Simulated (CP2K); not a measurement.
# revPBE-D3(BJ)/TZV2P-MOLOPT-PBE-GTH (core potential) run of Br2 (SMILES BrBr)

Aim: the energy change on altering one bond length of Br2 at revPBE-D3(BJ)/TZV2P-MOLOPT-PBE-GTH (core potential), from 2 runs. 

The calculation is run with CP2K 2026.2.

1 further run of the same task is left out (set aside as unsound or not needed).

### Step 1. The structure to begin with

The species is Br2 (2 atoms), meant as a singlet with charge 0. SMILES: `BrBr`. The coordinates come from a PBE0-D4/def2-TZVP relaxation.

Bond lengths: Br1–Br2 2.281 Å.

### Step 2. A single-point energy at revPBE-D3(BJ)/TZV2P-MOLOPT-PBE-GTH (core potential)

Input file calc.inp:

```
&GLOBAL
  PROJECT calc
  RUN_TYPE ENERGY
  PRINT_LEVEL MEDIUM
&END GLOBAL

&FORCE_EVAL
  METHOD QS
  &DFT
    BASIS_SET_FILE_NAME BASIS_MOLOPT_UZH
    POTENTIAL_FILE_NAME POTENTIAL_UZH
    &QS
      METHOD GPW
      EPS_DEFAULT 1.0E-10
    &END QS
    &MGRID
      CUTOFF 400
      REL_CUTOFF 50
      NGRIDS 4
    &END MGRID
    &POISSON
      PERIODIC NONE
      POISSON_SOLVER MULTIPOLE
    &END POISSON
    &SCF
      SCF_GUESS ATOMIC
      EPS_SCF 1.0E-06
      MAX_SCF 100
      ADDED_MOS 5
      &DIAGONALIZATION
        ALGORITHM STANDARD
      &END DIAGONALIZATION
      &MIXING
        METHOD DIRECT_P_MIXING
        ALPHA 0.4
      &END MIXING
    &END SCF
    &XC
      &XC_FUNCTIONAL
        &PBE
          PARAMETRIZATION REVPBE
        &END PBE
      &END XC_FUNCTIONAL
      &VDW_POTENTIAL
        POTENTIAL_TYPE PAIR_POTENTIAL
        &PAIR_POTENTIAL
          TYPE DFTD3(BJ)
          PARAMETER_FILE_NAME dftd3.dat
          REFERENCE_FUNCTIONAL revPBE
          R_CUTOFF 15
        &END PAIR_POTENTIAL
      &END VDW_POTENTIAL
    &END XC
    &PRINT
      &MOMENTS
        PERIODIC F
        REFERENCE COM
        MAX_MOMENT 1
      &END MOMENTS
      &MO ON
        ENERGIES T
        OCCUPATION_NUMBERS T
        NDIGITS 6
        &EACH
          QS_SCF 0
        &END EACH
        ADD_LAST NUMERIC
      &END MO
      &HIRSHFELD OFF
      &END HIRSHFELD
    &END PRINT
  &END DFT
  &SUBSYS
    &CELL
      ABC 8.9 7.7 8
      PERIODIC NONE
    &END CELL
    &COORD
      Br     0.972980    -0.325390     0.498520
      Br    -0.972980     0.325390    -0.498520
    &END COORD
    &TOPOLOGY
      &CENTER_COORDINATES
      &END CENTER_COORDINATES
    &END TOPOLOGY
    &KIND Br
      BASIS_SET TZV2P-MOLOPT-PBE-GTH-q7
      POTENTIAL GTH-PBE-q7
    &END KIND
  &END SUBSYS
&END FORCE_EVAL
```

Run with:

```console
OMP_NUM_THREADS=1 cp2k.psmp calc.inp > calc.out
```

Standard output:

```text
CP2K| version string:                                       CP2K version 2026.2
[...]
 GLOBAL| Method name                                                        CP2K
[...]
 GLOBAL| Run type                                                         ENERGY
[...]
 DFT| Spin restricted Kohn-Sham (RKS) calculation                            RKS
 DFT| Multiplicity                                                             1
[...]
 DFT| Charge                                                                   0
[...]
 FUNCTIONAL| PBE:
[...]
 QS| Method:                                                                 GPW
[...]
 QS| Density cutoff [a.u.]:                                                200.0
[...]
 QS| Relative density cutoff [a.u.]:                                        25.0
[...]
                             - Atoms:                                          2
[...]
                             - Spherical basis functions:                     58
[...]
 Number of electrons:                                                         14
[...]
     1 P_Mix/Diag. 0.40E+00    0.6     0.57519034       -26.9168887003 -2.69E+01
[...]
    10 DIIS/Diag.  0.38E-06    0.7     0.00000016       -26.8609226029 -1.19E-10
  *** SCF run converged in    10 steps ***
[...]
  Overlap energy of the core charge distribution:               0.00000001272336
  Self energy of the core charge distribution:                -55.24197744365660
  Core Hamiltonian energy:                                     12.36824669251760
  Hartree energy:                                              21.23138112003059
  Exchange-correlation energy:                                 -5.21567542691341
  Dispersion energy:                                           -0.00289755756731
  Total energy:                                               -26.86092260286577
[...]
                     Mulliken Population Analysis
 #  Atom  Element  Kind  Atomic population                           Net charge
       1     Br       1          7.000000                              0.000000
       2     Br       1          7.000000                             -0.000000
 # Total charge                             14.000000                 -0.000000
[...]
  Dipole moment [Debye]
    X=  0.2867056E-10 Y= -0.8330264E-11 Z=  0.1554983E-10  Total=      0.0000000
 ENERGY| Total FORCE_EVAL ( QS ) energy [hartree]            -26.860922602865774
[...]
```

It took 7.5 s on 1 thread of Arm Neoverse V1, shared host; peak memory 0.51 GiB.

### Step 3. The distorted shape

Input file qs.inp:

```
&GLOBAL
  PROJECT qs
  RUN_TYPE ENERGY
  PRINT_LEVEL MEDIUM
&END GLOBAL

&FORCE_EVAL
  METHOD Quickstep
  &DFT
    BASIS_SET_FILE_NAME BASIS_MOLOPT_UZH
    POTENTIAL_FILE_NAME POTENTIAL_UZH
    &QS
      METHOD GPW
      EPS_DEFAULT 1.0E-10
    &END QS
    &MGRID
      CUTOFF 400
      REL_CUTOFF 50
      NGRIDS 4
    &END MGRID
    &POISSON
      PERIODIC NONE
      POISSON_SOLVER MULTIPOLE
    &END POISSON
    &SCF
      SCF_GUESS ATOMIC
      EPS_SCF 1.0E-06
      MAX_SCF 40
      &OT
        MINIMIZER DIIS
        PRECONDITIONER FULL_SINGLE_INVERSE
      &END OT
      &OUTER_SCF
        EPS_SCF 1.0E-06
        MAX_SCF 5
      &END OUTER_SCF
    &END SCF
    &XC
      &XC_FUNCTIONAL
        &PBE
          PARAMETRIZATION REVPBE
        &END PBE
      &END XC_FUNCTIONAL
      &VDW_POTENTIAL
        POTENTIAL_TYPE PAIR_POTENTIAL
        &PAIR_POTENTIAL
          TYPE DFTD3(BJ)
          PARAMETER_FILE_NAME dftd3.dat
          REFERENCE_FUNCTIONAL revPBE
          R_CUTOFF 15
        &END PAIR_POTENTIAL
      &END VDW_POTENTIAL
    &END XC
    &PRINT
      &MOMENTS
        PERIODIC F
        REFERENCE COM
        MAX_MOMENT 1
      &END MOMENTS
      &MO_CUBES
        NLUMO 1
        NHOMO -1
        WRITE_CUBE F
      &END MO_CUBES
      &HIRSHFELD OFF
      &END HIRSHFELD
    &END PRINT
  &END DFT
  &SUBSYS
    &CELL
      ABC 9.5 7.8 8.3
      PERIODIC NONE
    &END CELL
    &COORD
      Br     1.556768    -0.520624     0.797632
      Br    -0.972980     0.325390    -0.498520
    &END COORD
    &TOPOLOGY
      &CENTER_COORDINATES
      &END CENTER_COORDINATES
    &END TOPOLOGY
    &KIND Br
      BASIS_SET TZV2P-MOLOPT-PBE-GTH-q7
      POTENTIAL GTH-PBE-q7
    &END KIND
  &END SUBSYS
&END FORCE_EVAL
```

Run with:

```console
OMP_NUM_THREADS=1 cp2k.psmp -i qs.inp -o qs.out
```

Standard output:

```text
CP2K| version string:                                       CP2K version 2026.2
[...]
 GLOBAL| Method name                                                        CP2K
[...]
 GLOBAL| Run type                                                         ENERGY
[...]
 DFT| Spin restricted Kohn-Sham (RKS) calculation                            RKS
 DFT| Multiplicity                                                             1
[...]
 DFT| Charge                                                                   0
[...]
 FUNCTIONAL| PBE:
[...]
 QS| Method:                                                                 GPW
[...]
 QS| Density cutoff [a.u.]:                                                200.0
[...]
 QS| Relative density cutoff [a.u.]:                                        25.0
[...]
                             - Atoms:                                          2
[...]
                             - Spherical basis functions:                     58
[...]
 Number of electrons:                                                         14
[...]
     1 OT DIIS     0.80E-01    0.7     0.08915262       -26.6112929235 -2.66E+01
[...]
    29 OT DIIS     0.80E-01    0.7     0.00000073       -26.8145442023 -7.28E-11
  *** SCF run converged in    29 steps ***
[...]
  Overlap energy of the core charge distribution:               0.00000000000002
  Self energy of the core charge distribution:                -55.24197744365660
  Core Hamiltonian energy:                                     12.16900777532279
  Hartree energy:                                              21.37633543696046
  Exchange-correlation energy:                                 -5.11524516358512
  Dispersion energy:                                           -0.00266480738049
  Total energy:                                               -26.81454420233893
[...]
                     Mulliken Population Analysis
 #  Atom  Element  Kind  Atomic population                           Net charge
       1     Br       1          6.999999                              0.000001
       2     Br       1          7.000001                             -0.000001
 # Total charge                             14.000000                 -0.000000
[...]
  Dipole moment [Debye]
    X= -0.1353590E-04 Y= -0.7615776E-05 Z=  0.9185306E-05  Total=      0.0000180
[...]
 HOMO - LUMO gap [eV] :    0.374443
 ENERGY| Total FORCE_EVAL ( QS ) energy [hartree]            -26.814544202338933
[...]
```

Run time: 23 s. Hardware: 1 thread of Arm Neoverse V1, shared host; peak memory 0.55 GiB.

### Step 4. What came out

Level: revPBE-D3(BJ)/TZV2P-MOLOPT-PBE-GTH (core potential).

| quantity | value |
| --- | --- |
| first shape: total energy | -26.86092 Eh |
| first shape: dipole moment | 0.00 D |
| first shape: HOMO energy | -6.65 eV |
| first shape: LUMO energy | -4.34 eV |
| first shape: HOMO–LUMO gap | 2.32 eV |
| first shape: dispersion energy | -7.61 kJ/mol |
| distorted shape: total energy | -26.81454 Eh |
| distorted shape: dipole moment | 0.00 D |
| distorted shape: HOMO energy | -7.34 eV |
| distorted shape: LUMO energy | -6.96 eV |
| distorted shape: HOMO–LUMO gap | 0.37 eV |
| distorted shape: dispersion energy | -7.00 kJ/mol |
| energy change with the Br1–Br2 bond stretched from 2.281 to 2.966 Å | 1.262 eV |

What this shows: With the Br1–Br2 bond stretched from 2.281 to 2.966 Å the energy rises by 1.26 eV (122 kJ/mol). The first shape isn't relaxed at this level, so the change isn't measured from a minimum.
